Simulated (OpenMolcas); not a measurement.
**One shape, several levels: SnH3S (SMILES [SH][SnH2])**

Aim: a comparison of 5 runs (UHF/STO-3G, UHF/3-21G, UHF/def2-SVP, UPBE0/def2-SVP, UO3LYP/ANO-RCC-VDZP) of SnH3S. 

Program for the calculation: OpenMolcas 26.06.

5 further runs of the same task are left out: 5 set aside as unsound or not needed.

## (1) The system as given

SnH3S has 5 atoms, charge 0, and is taken as a doublet. SMILES: `[SH][SnH2]`. Geometry: a GFN2-xTB relaxation, a rough one for these elements and not checked as a minimum. This is one conformer, not always the lowest.

Bond lengths: S1–Sn2 2.469 Å, S1–H3 1.326 Å, Sn2–H4 1.824 Å, Sn2–H5 1.809 Å. Angles: S1–Sn2–H4 94.9°, S1–Sn2–H5 94.3°, Sn2–S1–H3 96.8°, H4–Sn2–H5 99.9°.

## (2) Energy and gradient at UHF/STO-3G (run 1)

job.inp

```
* H3SSn Hartree-Fock
&gateway
baslib=$CurrDir
coord
5
angstrom
S        0.901560      -0.782520       1.052160
Sn       0.130900       0.274280      -1.042500
H       -0.018410      -1.736480       1.094730
H       -1.629180       0.302050      -0.565480
H        0.615130       1.942670      -0.538910
basis=STO-3G
group=NoSym
&seward
&scf
uhf
spin=2
thresholds=1e-10 1e-07 1e-07 1e-05
prorbitals=1 1
&alaska
```

The basis set STO-3G is read from a file made from the Basis Set Exchange's data (not shown).

The run is started by

```sh
$ export MOLCAS_MEM=1860
$ pymolcas job.inp > job.log
```

What it wrote:

```text
--- Start Module: gateway ---
[...]
--- Stop Module: gateway /rc=_RC_ALL_IS_WELL_ ---
[...]
      Basis functions           39
[...]
--- Start Module: scf ---
[...]
       Convergence after  17 Iterations
[...]
::    Total SCF energy                              -6358.1775147113
[...]
      Total spin, S                                     0.5019048580
[...]
      Total electronic charge=   69.000000
      Total            charge=   -0.000000
[...]
      Dipole Moment (debye):
      Origin of the operator (angstrom)=    0.2807    0.0541   -0.5899
                   X= -2.5020E-01               Y= -6.2622E-01               Z= -2.9259E+00           Total=  3.0026E+00
      Quadrupole Moment (debye*angstrom):
[...]
--- Stop Module: scf /rc=_RC_ALL_IS_WELL_ ---
--- Start Module: alaska ---
[...]
 *              Molecular gradients               *
 **************************************************
  Irreducible representation: a
 ------------------------------------------------------------------------------------------
                              X                       Y                       Z
 ------------------------------------------------------------------------------------------
  S1                8.87500683585785E-04   -7.91147043880081E-03    2.84466706674706E-02
  SN2               3.50243608145737E-02   -4.02537832102112E-02   -8.22985994568768E-02
  H3                2.01735871187925E-03    1.34881834673628E-03    1.97702018649037E-03
  H4               -4.77297085646651E-02    2.82501681437797E-03    2.60253445441179E-02
  H5                9.80048835464897E-03    4.39914184878720E-02    2.58495640588503E-02
 ------------------------------------------------------------------------------------------
--- Stop Module: alaska /rc=_RC_ALL_IS_WELL_ ---
[...]
```

Wall time 1.9 s (1 thread of AMD EPYC 9R45 (Zen 5), shared host); peak memory 0.38 GiB.

## (3) Energy and forces at UHF/3-21G (run 2)

test.input

```
&GATEWAY
BasLib=$CurrDir
Coord
5
angstrom
S        0.901560      -0.782520       1.052160
Sn       0.130900       0.274280      -1.042500
H       -0.018410      -1.736480       1.094730
H       -1.629180       0.302050      -0.565480
H        0.615130       1.942670      -0.538910
Basis=3-21G
Group=NoSym
&SEWARD
&SCF
UHF
Spin=2
Thresholds=1e-10 1e-07 1e-07 1e-05
PrOrbitals=1 1
&ALASKA
```

The basis set 3-21G is read from a file made from the Basis Set Exchange's data (not shown).

The run is started by

```sh
$ export MOLCAS_MEM=1860
$ pymolcas test.input > test.log
```

What it wrote:

```text
--- Start Module: gateway ---
[...]
--- Stop Module: gateway /rc=_RC_ALL_IS_WELL_ ---
[...]
      Basis functions           50
[...]
--- Start Module: scf ---
[...]
       Convergence after  16 Iterations
[...]
::    Total SCF energy                              -6393.5510523117
[...]
      Total spin, S                                     0.5029433904
[...]
      Total electronic charge=   69.000000
      Total            charge=   -0.000000
[...]
      Dipole Moment (debye):
      Origin of the operator (angstrom)=    0.2807    0.0541   -0.5899
                   X= -1.1544E+00               Y= -3.4227E-01               Z= -3.8859E+00           Total=  4.0682E+00
      Quadrupole Moment (debye*angstrom):
[...]
--- Stop Module: scf /rc=_RC_ALL_IS_WELL_ ---
--- Start Module: alaska ---
[...]
 *              Molecular gradients               *
 **************************************************
  Irreducible representation: a
 ------------------------------------------------------------------------------------------
                              X                       Y                       Z
 ------------------------------------------------------------------------------------------
  S1               -1.49509898651026E-02    1.25230893442385E-03   -2.97971752253545E-03
  SN2               2.03022301961910E-02   -2.84840648997449E-02   -2.21212367619472E-02
  H3                7.70166732330679E-03    1.20670020182643E-02   -4.21765066685981E-03
  H4               -1.21479332226482E-02    3.58230633138645E-03    1.49880616888209E-02
  H5               -9.04974431729100E-04    1.15824476156607E-02    1.43305432625738E-02
 ------------------------------------------------------------------------------------------
--- Stop Module: alaska /rc=_RC_ALL_IS_WELL_ ---
[...]
```

It took 2.1 s on 1 thread of AMD EPYC 9R45 (Zen 5), shared host; peak memory 0.38 GiB.

Run 3 isn't shown in full; the table further down has it.

## (4) Energy and forces at UPBE0/def2-SVP (core potential) (run 4)

run.input

```
* H3SSn Kohn-Sham DFT

&gateway
 baslib=$CurrDir
 coord
 5
 angstrom
 S        0.901560      -0.782520       1.052160
 Sn       0.130900       0.274280      -1.042500
 H       -0.018410      -1.736480       1.094730
 H       -1.629180       0.302050      -0.565480
 H        0.615130       1.942670      -0.538910
 basis=def2-SVP
 group=NoSym

&seward
 gridinput
 Grid=UltraFine
 End of Grid

&scf
 uhf
 spin=2
 ksdft=PBE0
 thresholds=1e-10 1e-07 1e-07 1e-05
 prorbitals=1 2

&alaska
```

The basis set def2-SVP is read from a file made from the Basis Set Exchange's data (not shown).

The run is started by

```sh
$ export MOLCAS_MEM=1860
$ pymolcas run.input > run.log
```

What it wrote:

```text
--- Start Module: gateway ---
[...]
--- Stop Module: gateway /rc=_RC_ALL_IS_WELL_ ---
[...]
      Basis functions           59
[...]
--- Start Module: scf ---
[...]
       Convergence after  17 Iterations
[...]
::    Total KS-DFT energy                            -613.9965083503
[...]
      Total spin, S                                     0.5025669413
[...]
      Total electronic charge=   41.000000
      Total            charge=   -0.000000
[...]
      Dipole Moment (debye):
      Origin of the operator (angstrom)=    0.2807    0.0541   -0.5899
                   X= -6.7453E-01               Y= -5.6849E-01               Z= -1.6018E+00           Total=  1.8287E+00
      Quadrupole Moment (debye*angstrom):
[...]
--- Stop Module: scf /rc=_RC_ALL_IS_WELL_ ---
[...]
--- Start Module: alaska ---
[...]
 *              Molecular gradients               *
 **************************************************
  Irreducible representation: a
 ------------------------------------------------------------------------------------------
                              X                       Y                       Z
 ------------------------------------------------------------------------------------------
  S1               -1.31198720852765E-02   -8.68697703794741E-03    3.84850210369159E-03
  SN2               1.55705545006994E-02   -1.55904373453364E-02   -2.55907338385306E-02
  H3                1.00797810036788E-02    9.76082448956994E-03    1.15780396896259E-03
  H4               -1.23373132855882E-02    2.64895496532713E-03    1.09975354274352E-02
  H5               -1.93150133472875E-04    1.18676349283771E-02    9.58689233849741E-03
 ------------------------------------------------------------------------------------------
--- Stop Module: alaska /rc=_RC_ALL_IS_WELL_ ---
[...]
```

Run time: 12 s. Hardware: 1 thread of AMD EPYC 9R45 (Zen 5), shared host; peak memory 0.39 GiB.

## (5) Energy and one-electron properties at UO3LYP/ANO-RCC-VDZP (DKH2, RICD fitting) (run 5)

geom.xyz

```xyz
5

S      0.901560    -0.782520     1.052160
Sn     0.130900     0.274280    -1.042500
H     -0.018410    -1.736480     1.094730
H     -1.629180     0.302050    -0.565480
H      0.615130     1.942670    -0.538910
```

calc.inp

```
>>> EXPORT MOLCAS_PRINT=2
&GATEWAY
Coord = geom.xyz
Basis = ANO-RCC-VDZP
Group = NoSym
RICD
aCD
&SEWARD
&SCF
UHF
Spin = 2
KSDFT = O3LYP
PrOrbitals = 1 2
&LOCALISATION
Cholesky
```

The run is started by

```sh
$ export MOLCAS_MEM=300
$ pymolcas calc.inp > calc.log
```

What it wrote:

```text
--- Start Module: gateway ---
[...]
--- Stop Module: gateway /rc=_RC_ALL_IS_WELL_ ---
[...]
      Basis functions           76
[...]
--- Start Module: scf ---
[...]
       Convergence after  14 Iterations
[...]
::    Total KS-DFT energy                           -6577.7528773425
[...]
      Total spin, S                                     0.5015866360
[...]
      Total electronic charge=   69.000000
      Total            charge=   -0.000000
[...]
      Dipole Moment (debye):
      Origin of the operator (angstrom)=    0.2807    0.0541   -0.5899
                   X= -4.8008E-01               Y= -4.7089E-01               Z= -1.8073E+00           Total=  1.9284E+00
      Quadrupole Moment (debye*angstrom):
[...]
--- Stop Module: scf /rc=_RC_ALL_IS_WELL_ ---
[...]
--- Start Module: localisation ---
[...]
 ****  WARNING  ***  WARNING  ***  WARNING  ****
  The orbitals for which localisation is requested belong to more than one of the subspaces:
  (Froz+Inac|RAS1|RAS2|RAS3|Sec+Del).
[...]
--- Stop Module: localisation /rc=_RC_ALL_IS_WELL_ ---
[...]
```

Wall time 11 s (1 thread of AMD EPYC 9R45 (Zen 5), shared host); peak memory 0.24 GiB.

Atomic charges (e):

| atom | Mulliken | program's own |
| --- | --- | --- |
| S1 | -0.254 | -0.286 |
| Sn2 | +0.491 | +0.317 |
| H3 | +0.050 | +0.106 |
| H4 | -0.148 | -0.070 |
| H5 | -0.139 | -0.066 |

## (6) All runs side by side

| run | level | integration grid | integral approximation | energy (Eh) | dipole moment (D) | HOMO energy (eV) | LUMO energy (eV) | wall time |
| --- | --- | --- | --- | --- | --- | --- | --- | --- |
| 1 | UHF/STO-3G | – | none | -6358.177515 | 3.00 | -5.86 | 3.54 | 1.9 s |
| 2 | UHF/3-21G | – | none | -6393.551052 | 4.07 | -9.18 | -0.98 | 2.1 s |
| 3 | UHF/def2-SVP (core potential) | – | none | -612.470364 | 2.78 | -9.21 | -0.71 | 3 s |
| 4 | UPBE0/def2-SVP (core potential) | UltraFine | none | -613.996508 | 1.83 | -6.58 | -4.00 | 12 s |
| 5 | UO3LYP/ANO-RCC-VDZP (DKH2, RICD fitting) | – | RICD aCD | -6577.752877 | 1.93 | -6.05 | -4.38 | 11 s |

## (7) Outcome

```
                                 quantity           value
                      run 5: total energy  -6577.75288 Eh
                     run 5: dipole moment          1.93 D
run 5: HOMO energy (highest over α and β)        -6.05 eV
 run 5: LUMO energy (lowest over α and β)        -4.38 eV
                              run 5: ⟨S²⟩           0.753
```

In words: The dipole moment (its size) runs from 1.83 D (UPBE0/def2-SVP) to 4.07 D (UHF/3-21G). The two ends differ in method and basis and core potential. Totals of different functionals can't be ranked against each other. Some runs of one species differ in core potentials or relativity; totals across that change don't compare. In run 1 the basis is minimal, so the values are rough. In runs 1, 2 relativity is left out where basis or elements ask for it. All runs together took 30 s, the longest 12 s.
